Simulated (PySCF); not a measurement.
# NiH₄O₄: ligand-field states, part 2 of 2

PySCF 2.14.0. Atoms count from 0.

## 5. Ligand-field states: state-averaged CASSCF (bond length × 1.04)

What the job is given:

```
{"job": {"kind": "lf", "basis": {"metal": "x2c-TZVPall", "ligand": "x2c-SVPall"}, "nevpt": true, "reuse": true}, "charge": 0, "metal": "Ni", "open_shell": "d6"}
Ni     0.000000     0.000000     0.000000
O      1.014751     1.014751     1.014751
H      0.760834     1.892205     1.326520
O     -1.014751    -1.014751     1.014751
H     -0.760834    -1.892205     1.326520
O     -1.014751     1.014751    -1.014751
H     -1.892205     0.760834    -1.326520
O      1.014751    -1.014751    -1.014751
H      1.892205    -0.760834    -1.326520
```

Level: state-averaged CASSCF of the metal d shell, SC-NEVPT2 on the averaged canonical orbitals, state-interaction spin-orbit coupling.

The log of the run:

```text
basis functions 124, electrons 64, active (6e, 5o)
start from the orbitals of the previous structure
stage 1: DIIS on the effective Fock matrix, level shift 0.30
cycle   1  E = -1817.0737429675  dE = -1.817e+03  max|g| = 7.802e+00
cycle   2  E = -1820.2405418431  dE = -3.167e+00  max|g| = 5.354e-01
cycle   3  E = -1820.1942286031  dE =  4.631e-02  max|g| = 6.884e-01
cycle   4  E = -1819.9790918029  dE =  2.151e-01  max|g| = 5.233e-01
cycle   5  E = -1819.6953607271  dE =  2.837e-01  max|g| = 7.313e-01
cycle   6  E = -1819.2202666605  dE =  4.751e-01  max|g| = 1.023e+00
cycle   7  E = -1818.8565256233  dE =  3.637e-01  max|g| = 1.187e+00
cycle   8  E = -1818.7902498564  dE =  6.628e-02  max|g| = 1.444e+00
cycle   9  E = -1818.6772040162  dE =  1.130e-01  max|g| = 1.207e+00
cycle  10  E = -1818.6290431611  dE =  4.816e-02  max|g| = 1.237e+00
...
cycle  44  E = -1820.4413256468  dE = -4.757e-03  max|g| = 3.811e-02
cycle  45  E = -1820.4465575999  dE = -5.232e-03  max|g| = 1.727e-02
cycle  46  E = -1820.4472870413  dE = -7.294e-04  max|g| = 1.043e-02
cycle  47  E = -1820.4474678559  dE = -1.808e-04  max|g| = 1.670e-03
cycle  48  E = -1820.4475124865  dE = -4.463e-05  max|g| = 2.201e-03
cycle  49  E = -1820.4475199477  dE = -7.461e-06  max|g| = 6.548e-04
cycle  50  E = -1820.4475221096  dE = -2.162e-06  max|g| = 2.603e-04
cycle  51  E = -1820.4475225414  dE = -4.318e-07  max|g| = 1.360e-04
cycle  52  E = -1820.4475226212  dE = -7.978e-08  max|g| = 6.105e-05
cycle  53  E = -1820.4475226409  dE = -1.978e-08  max|g| = 3.240e-05
cycle  54  E = -1820.4475226463  dE = -5.321e-09  max|g| = 9.415e-06
converged average energy = -1820.4475226463

 mult deg   label        CASSCF/cm-1   NEVPT2/cm-1
   5   1   5B                  0.0           0.0
   3   1   3A              10746.9           4.8
   3   2   3E              12419.0        5459.3
   1   1   1B              21269.0        7326.8
   1   1   1B              18330.7        8545.6
   3   2   3E              16565.7        9102.7
   1   1   1A              20242.9       12903.8
   1   2   1E              21100.9       13784.0
   3   1   3A              17211.2       14807.4
   5   1   5A               1131.2       15178.6
   1   2   1E              24619.0       16663.8
   3   1   3B              17549.8       18024.2
   3   1   3B              21980.8       20039.8
   1   1   1A              25751.5       21517.7
   5   2   5E               9250.8       23197.5
   3   1   3B              19266.3       23262.1
   3   1   3A              23710.2       23995.2
   3   1   3A              19852.7       24517.6
   1   1   1A              28158.1       25120.3
   1   1   1B              28568.3       25192.7
   5   1   5B              10216.0       25377.5
   1   1   1A              31591.4       26379.3
   3   2   3E              20376.3       28424.5
   1   1   1B              26445.9       30369.9
   3   1   3A              26372.9       30896.8
   3   1   3B              25206.8       31000.9
   3   2   3E              25711.3       31184.0
   1   1   1A              34806.7       31911.7
   3   1   3B              31116.5       32677.7
   3   2   3E              28825.7       32719.4
   3   2   3E              27192.2       33438.6
   1   1   1B              33999.1       33952.0
   3   1   3B              35044.4       34684.8
   3   1   3A              27692.0       35432.3
   3   1   3B              28924.2       36144.1
   1   2   1E              30145.8       36162.5
   3   2   3E              32861.7       36575.0
   1   1   1B              43618.9       37002.1
   3   1   3A              32977.2       37113.1
   1   2   1E              35755.0       41330.8
   1   2   1E              41252.7       41525.8
   3   2   3E              34955.3       41879.9
   1   2   1E              43407.5       41967.1
   1   2   1E              45836.7       42899.9
   3   1   3A              35670.7       43364.1
   3   2   3E              40694.3       43434.6
   1   1   1A              40312.5       43855.2
   1   1   1A              47867.7       44309.9
   1   1   1A              46913.6       45647.6
   3   1   3B              37048.8       46353.9
   3   1   3A              36787.9       46510.9
   1   1   1B              39032.3       46943.0
   1   1   1B              41445.3       47371.4
   3   1   3B              54542.5       48461.5
   1   1   1A              41214.6       48742.4
   3   1   3A              53607.9       51679.7
   1   1   1B              48510.2       51681.2
   1   2   1E              52501.5       53352.2
   3   2   3E              53104.9       53516.5
   1   1   1B              57189.7       55253.0

spin-orbit levels / cm-1
      0.00  x1  5B 0.72 3A 0.26
     19.65  x1  5B 0.99
     45.74  x1  3A 0.52 5B 0.47
     45.80  x1  3A 0.52 5B 0.47
     71.00  x1  3A 0.73 5B 0.26
     79.51  x1  5B 0.99
     81.73  x1  5B 0.52 3A 0.48
     81.78  x1  5B 0.52 3A 0.48
   5277.33  x1  3E 0.93 1B 0.06
   5430.11  x1  3E 0.99
   5572.60  x1  3E 0.99
   5573.21  x1  3E 0.99
   5693.44  x1  3E 0.98
   5740.99  x1  3E 0.99
   7296.73  x1  1B 0.81 3E 0.13 3E 0.05
   8327.80  x1  1B 0.68 3E 0.31
   9200.22  x1  3E 0.99
   9200.74  x1  3E 0.99
   9204.98  x1  3E 0.86 1B 0.08 1B 0.06
   9319.06  x1  3E 0.97
   9395.96  x1  3E 0.69 1B 0.25 1B 0.05
   9419.22  x1  3E 0.99
  13009.68  x1  1A 0.97
  13765.98  x1  1E 0.92 3A 0.06
  13766.46  x1  1E 0.92 3A 0.06
  14837.54  x1  3A 0.74 5A 0.24
  14877.89  x2  3A 0.72 5A 0.21 1E 0.06
  15285.74  x1  5A 0.99
  15285.89  x1  5A 0.99
  15384.08  x2  5A 0.78 3A 0.20
```

Run time: 9.2 s. Hardware: 1 thread of Intel Xeon Platinum 8559C, shared host; peak memory 0.3 GiB.

Warnings kept with the result: strongly covalent, metal-shell active space is small for this complex; spin Hamiltonian not valid, low-lying orbital states.

In short:

```
             quantity     value
spin-orbit constant ζ  536 cm⁻¹
```

Powder susceptibility:

```
T (K)  χT (cm³ K/mol)  μ(eff)
    2           0.272    1.48
   20           1.881    3.88
  100           2.336    4.32
  300           2.332    4.32
```

## 6. Ligand-field states: state-averaged CASSCF (bond length × 1.08)

What the job is given:

```
{"job": {"kind": "lf", "basis": {"metal": "x2c-TZVPall", "ligand": "x2c-SVPall"}, "nevpt": true, "reuse": true}, "charge": 0, "metal": "Ni", "open_shell": "d6"}
Ni     0.000000     0.000000     0.000000
O      1.053780     1.053780     1.053780
H      0.799863     1.931234     1.365549
O     -1.053780    -1.053780     1.053780
H     -0.799863    -1.931234     1.365549
O     -1.053780     1.053780    -1.053780
H     -1.931234     0.799863    -1.365549
O      1.053780    -1.053780    -1.053780
H      1.931234    -0.799863    -1.365549
```

Method: state-averaged CASSCF of the metal d shell, SC-NEVPT2 on the averaged canonical orbitals, state-interaction spin-orbit coupling.

The log of the run:

```text
basis functions 124, electrons 64, active (6e, 5o)
start from the orbitals of the previous structure
stage 1: DIIS on the effective Fock matrix, level shift 0.30
cycle   1  E = -1819.8943280715  dE = -1.820e+03  max|g| = 2.764e+00
cycle   2  E = -1820.4120952024  dE = -5.178e-01  max|g| = 2.121e-01
cycle   3  E = -1820.4019023746  dE =  1.019e-02  max|g| = 8.173e-02
cycle   4  E = -1820.2907702466  dE =  1.111e-01  max|g| = 3.538e-01
cycle   5  E = -1819.7220404332  dE =  5.687e-01  max|g| = 8.286e-01
cycle   6  E = -1819.0669544536  dE =  6.551e-01  max|g| = 1.260e+00
cycle   7  E = -1818.3608193159  dE =  7.061e-01  max|g| = 1.718e+00
cycle   8  E = -1818.0702477442  dE =  2.906e-01  max|g| = 1.896e+00
cycle   9  E = -1817.9692930389  dE =  1.010e-01  max|g| = 1.942e+00
cycle  10  E = -1817.9328398194  dE =  3.645e-02  max|g| = 1.945e+00
cycle  11  E = -1817.9148315951  dE =  1.801e-02  max|g| = 1.940e+00
cycle  12  E = -1817.9167686203  dE = -1.937e-03  max|g| = 1.928e+00
cycle  13  E = -1817.9051586373  dE =  1.161e-02  max|g| = 1.921e+00
cycle  14  E = -1818.0025365850  dE = -9.738e-02  max|g| = 1.539e+00
cycle  15  E = -1820.0355018867  dE = -2.033e+00  max|g| = 1.976e-01
stage 2: quasi-Newton rotations from the point of smallest gradient
cycle  17  E = -1820.4036679289  dE = -1.766e-03  max|g| = 2.071e-01
cycle  18  E = -1820.4330479898  dE = -2.938e-02  max|g| = 7.596e-02
cycle  19  E = -1820.4344572960  dE = -1.409e-03  max|g| = 1.798e-02
cycle  20  E = -1820.4350171783  dE = -5.599e-04  max|g| = 1.207e-02
cycle  21  E = -1820.4351287154  dE = -1.115e-04  max|g| = 3.920e-03
cycle  22  E = -1820.4351449301  dE = -1.621e-05  max|g| = 1.275e-03
cycle  23  E = -1820.4351489185  dE = -3.988e-06  max|g| = 1.125e-03
cycle  24  E = -1820.4351500911  dE = -1.173e-06  max|g| = 5.065e-04
cycle  25  E = -1820.4351504356  dE = -3.444e-07  max|g| = 3.140e-04
cycle  26  E = -1820.4351505309  dE = -9.530e-08  max|g| = 1.505e-04
cycle  27  E = -1820.4351505483  dE = -1.741e-08  max|g| = 5.280e-05
cycle  28  E = -1820.4351505507  dE = -2.379e-09  max|g| = 3.006e-05
cycle  29  E = -1820.4351505511  dE = -3.886e-10  max|g| = 7.466e-06
converged average energy = -1820.4351505511

 mult deg   label        CASSCF/cm-1   NEVPT2/cm-1
   5   1   5B                  0.0           0.0
   3   1   3A              12246.5        1413.8
   3   2   3E              13452.9        6184.6
   1   1   1B              22868.4        7159.9
   3   2   3E              16351.3        8077.3
   1   1   1B              19261.5        9360.5
   1   1   1A              20939.6       11407.2
   1   2   1E              21874.3       13616.4
   5   1   5A               -499.1       15131.9
   3   1   3A              16536.3       15354.5
   1   2   1E              24270.4       15595.6
   3   1   3A              18799.2       19027.9
   3   1   3B              17953.8       19229.2
   3   1   3B              21017.6       20091.7
   1   1   1A              25572.4       21544.0
   1   1   1A              27326.1       21667.4
   3   1   3B              16494.7       21894.7
   1   1   1B              28142.9       22083.1
   5   2   5E               6902.5       23468.8
   3   2   3E              18615.1       24314.5
   5   1   5B               7869.7       24849.2
   3   1   3A              24758.4       25265.0
   1   1   1A              30373.1       25691.5
   1   1   1B              24891.0       26290.1
   3   1   3A              22594.8       28346.8
   3   1   3B              29133.1       29119.1
   3   2   3E              23594.6       30030.5
   3   1   3B              23234.6       30136.1
   1   1   1A              33582.8       31032.5
   3   2   3E              27084.4       31971.4
   1   1   1B              32793.2       32182.9
   1   1   1B              42751.1       32574.7
   3   1   3A              30892.0       32890.4
   1   2   1E              28383.0       33039.3
   3   2   3E              25040.3       33115.8
   3   1   3A              25895.1       33437.4
   3   2   3E              31217.2       35062.2
   1   1   1A              47349.3       35183.2
   3   1   3B              33686.3       35491.0
   3   1   3B              26589.7       35606.8
   1   2   1E              39300.6       39636.6
   1   2   1E              33235.9       39747.7
   1   2   1E              41748.2       39956.9
   1   2   1E              44366.1       40763.7
   3   2   3E              32860.0       41101.6
   3   1   3B              35090.9       41299.1
   3   2   3E              39022.5       41381.6
   3   1   3A              33556.2       42608.8
   1   1   1A              38370.8       42969.9
   1   1   1B              36597.1       43158.7
   3   1   3A              34678.7       45360.8
   3   1   3B              51858.7       45421.0
   1   1   1A              38888.1       46389.3
   1   1   1B              39002.0       47767.8
   1   1   1A              44986.1       48411.5
   1   1   1B              45952.6       48950.4
   3   1   3A              51244.9       49323.7
   3   2   3E              50965.6       50587.1
   1   2   1E              50630.8       50781.0
   1   1   1B              55012.1       53198.2

spin-orbit levels / cm-1
      0.00  x1  5B 0.99
      1.04  x1  5B 0.99
     40.46  x2  5B 0.99
     53.83  x1  5B 1.00
   1433.30  x1  3A 0.99
   1439.22  x2  3A 0.99
   5927.64  x1  3E 0.82 1B 0.17
   6194.73  x1  3E 0.98
   6261.72  x1  3E 0.99
   6261.74  x1  3E 0.99
   6291.46  x1  3E 0.98
   6328.27  x1  3E 0.98
   7094.38  x1  1B 0.54 3E 0.32 3E 0.14
   7820.89  x1  3E 0.91 1B 0.07
   8149.03  x1  3E 0.99
   8149.06  x1  3E 0.99
   8268.23  x1  3E 0.67 1B 0.27 3E 0.03
   8323.96  x1  3E 0.97
   8416.74  x1  3E 0.99
   9585.50  x1  1B 0.91 3E 0.08
  11485.26  x1  1A 0.99
  13615.74  x1  1E 0.97
  13615.75  x1  1E 0.97
  15041.74  x1  5A 0.76 3A 0.23
  15070.24  x2  5A 0.76 3A 0.22
  15207.82  x1  5A 0.99
  15208.02  x1  5A 0.99
  15507.23  x1  3A 0.49 1E 0.30 5A 0.18
  15507.26  x1  3A 0.49 1E 0.30 5A 0.18
  15591.85  x1  3A 0.75 5A 0.23
```

Run time: 7.2 s. Hardware: 1 thread of Intel Xeon Platinum 8559C, shared host; peak memory 0.3 GiB.

Warnings kept with the result: strongly covalent, metal-shell active space is small for this complex.

In short:

| quantity | value |
| --- | --- |
| spin-orbit constant ζ | 526 cm⁻¹ |

Powder susceptibility:

| T (K) | χT (cm³ K/mol) | μ(eff) |
| --- | --- | --- |
| 2 | 2.027 | 4.03 |
| 20 | 2.668 | 4.62 |
| 100 | 3.017 | 4.91 |
| 300 | 3.039 | 4.93 |

## 7. Ligand field across the series

From the NEVPT2 states (cm⁻¹; the spread is that of the fitted one-electron ligand-field levels):

```
step             setting  ground state  next state  orbital spread  Racah B    ζ  μ(eff), 300 K
   2            as given            5B   3A at 163           22874      792  541           4.58
   3  bond length × 0.92            3A  5B at 1578           25449      882  533           2.93
   4  bond length × 0.96            3A   5B at 270           22844      895  540           3.70
   5  bond length × 1.04            5B     3A at 5           21764      766  536           4.32
   6  bond length × 1.08            5B  3A at 1414           20352      710  526           4.93
```

## 8. Outcome

What follows sums up all 2 parts.

```
                                                         quantity       value
            spin-orbit constant ζ (step 2, state-averaged CASSCF)    541 cm⁻¹
ground multiplicity, μ(eff) at 300 K (step 2, 4 donors at 1.69 Å)  5, 4.58 μB
ground multiplicity, μ(eff) at 300 K (step 3, 4 donors at 1.55 Å)  3, 2.93 μB
ground multiplicity, μ(eff) at 300 K (step 4, 4 donors at 1.62 Å)  3, 3.70 μB
ground multiplicity, μ(eff) at 300 K (step 5, 4 donors at 1.76 Å)  5, 4.32 μB
ground multiplicity, μ(eff) at 300 K (step 6, 4 donors at 1.83 Å)  5, 4.93 μB
```

What this shows: In step 2 the ground spin is not settled: NEVPT2 puts multiplicity 5 lowest, 163 cm⁻¹ below multiplicity 3, within the method's error. In step 2, χT goes from 0.81 at 2 K to 2.62 cm³ K/mol at 300 K, as higher levels fill or mix in. In step 3 the ground spin is not settled: NEVPT2 puts multiplicity 3 lowest, 1578 cm⁻¹ below multiplicity 5, and CASSCF favours 5. In step 4 the ground spin is not settled: NEVPT2 puts multiplicity 3 lowest, 270 cm⁻¹ below multiplicity 5, and CASSCF favours 5. In step 5 the ground spin is not settled: NEVPT2 puts multiplicity 5 lowest, 5 cm⁻¹ below multiplicity 3, within the method's error. In step 6 the ground spin is not settled: NEVPT2 puts multiplicity 5 lowest, 1414 cm⁻¹ below multiplicity 3, within the method's error. The spread of the ligand-field levels runs from 20352 cm⁻¹ (bond length × 1.08) to 25449 cm⁻¹ (bond length × 0.92); μ(eff) at 300 K: 2.93 to 4.93 μB; the ground multiplicity changes (5, 3). The bonding is strongly covalent, and an active space of the metal's shell alone is small for it, so these values are rough.
